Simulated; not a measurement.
# Al4Ga4N8O: the cost of one run

Program: an electronic-structure code. Level of theory: DFT PBE, scalar-relativistic, plane waves, PAW. These are calculated values, not measurements.

1 further run of the same task is left out (set aside as unsound or not needed).

## Step 1: The starting structure

The structure is trigonal, space group P3m1 (No. 156). Conventional cell: a = 3.172 Å, b = 3.172 Å, c = 5.143 Å, α = 90.00°, β = 90.00°, γ = 120.00°. Al (site symmetry 3m) has 4 N at 1.91 to 1.92 Å in its first shell of neighbours. Ga (site symmetry 3m) has 4 N at 1.95 to 1.98 Å in its first shell of neighbours. N (site symmetry 3m) is surrounded by 3 Al at 1.92 Å and 1 Ga at 1.98 Å. N (site symmetry 3m) is surrounded by 1 Al at 1.91 Å and 3 Ga at 1.95 Å.

As a file:

```cif
data_structure
_symmetry_space_group_name_H-M 'P 1'
_symmetry_Int_Tables_number 1
_cell_length_a 3.1722
_cell_length_b 3.1722
_cell_length_c 5.1428
_cell_angle_alpha 90.000
_cell_angle_beta 90.000
_cell_angle_gamma 120.000
_cell_volume 44.82
loop_
_atom_site_label
_atom_site_type_symbol
_atom_site_fract_x
_atom_site_fract_y
_atom_site_fract_z
_atom_site_occupancy
Al1 Al 0.00000 0.00000 0.99930 1
Ga1 Ga 0.66667 0.33333 0.49727 1
N1 N 0.66667 0.33333 0.11166 1
N2 N 0.00000 0.00000 0.62817 1
```

It goes back to an entry of the Materials Project, which need not be the stable form.

It is the result of an earlier relaxation at this level (volume 11.20 Å³/atom; gap on the mesh: 2.69 eV).

## Step 2: Relaxing the first end

The supercell's rows are 0 -1 1; 0 -1 -1; 2 2 0 in vectors of the relaxed cell. Atom 17 is the O that will move.

input.yaml

```yaml
crystal:
  lattice:
    - [1.5861104019, -2.7472238026, 5.1427755772]
    - [1.5861104019, -2.7472238026, -5.1427755772]
    - [3.1722208039, 5.4944476051, 0.0]
  atoms:
    - { symbol: Al, position: [0.9996476939, 0.0003523061, 0.5] }
    - { symbol: Al, position: [0.4996476939, 0.5003523061, 0.5] }
    - { symbol: Al, position: [0.9996476939, 0.0003523061, 0.0] }
    - { symbol: Al, position: [0.4996476939, 0.5003523061, 0.0] }
    - { symbol: Ga, position: [0.9153021888, 0.4180311446, 0.3333333333] }
    - { symbol: Ga, position: [0.4153021888, 0.9180311446, 0.3333333333] }
    - { symbol: Ga, position: [0.9153021888, 0.4180311446, 0.8333333333] }
    - { symbol: Ga, position: [0.4153021888, 0.9180311446, 0.8333333333] }
    - { symbol: "N", position: [0.7224983811, 0.6108349522, 0.3333333333] }
    - { symbol: "N", position: [0.2224983811, 0.1108349522, 0.3333333333] }
    - { symbol: "N", position: [0.7224983811, 0.6108349522, 0.8333333333] }
    - { symbol: "N", position: [0.2224983811, 0.1108349522, 0.8333333333] }
    - { symbol: "N", position: [0.8140850745, 0.1859149255, 0.5] }
    - { symbol: "N", position: [0.3140850745, 0.6859149255, 0.5] }
    - { symbol: "N", position: [0.8140850745, 0.1859149255, 0.0] }
    - { symbol: "N", position: [0.3140850745, 0.6859149255, 0.0] }
    - { symbol: O, position: [1.002916881, 0.6726739897, 0.1476813826] }
basis:
  ecutwfc: 420
  xc_grid: 2
kpoints:
  mp_grid: { grid: [2, 2, 2], shift: [0.5, 0.5, 0.5] }
hamiltonian:
  xc: pbe
scf:
  occupations: { method: gaussian, width: 0.02 }
output:
  forces: true
  stress: false
  eigenvalues: true
relax:
  adjacent_minimum: "off"
  f_tol: 0.02
  max_steps: 60
```

Started as:

```console
$ dft run input.yaml --threads 4 --pin off --max-ram 10240MiB --backend cpu --events-out ev --progress --plain --runs-dir out
```

**Question.** How long does this run take on 4 threads of AMD EPYC 9R45 (Zen 5), shared host, and how much memory does it need?

About 14 s, with a peak of 0.63 GiB.
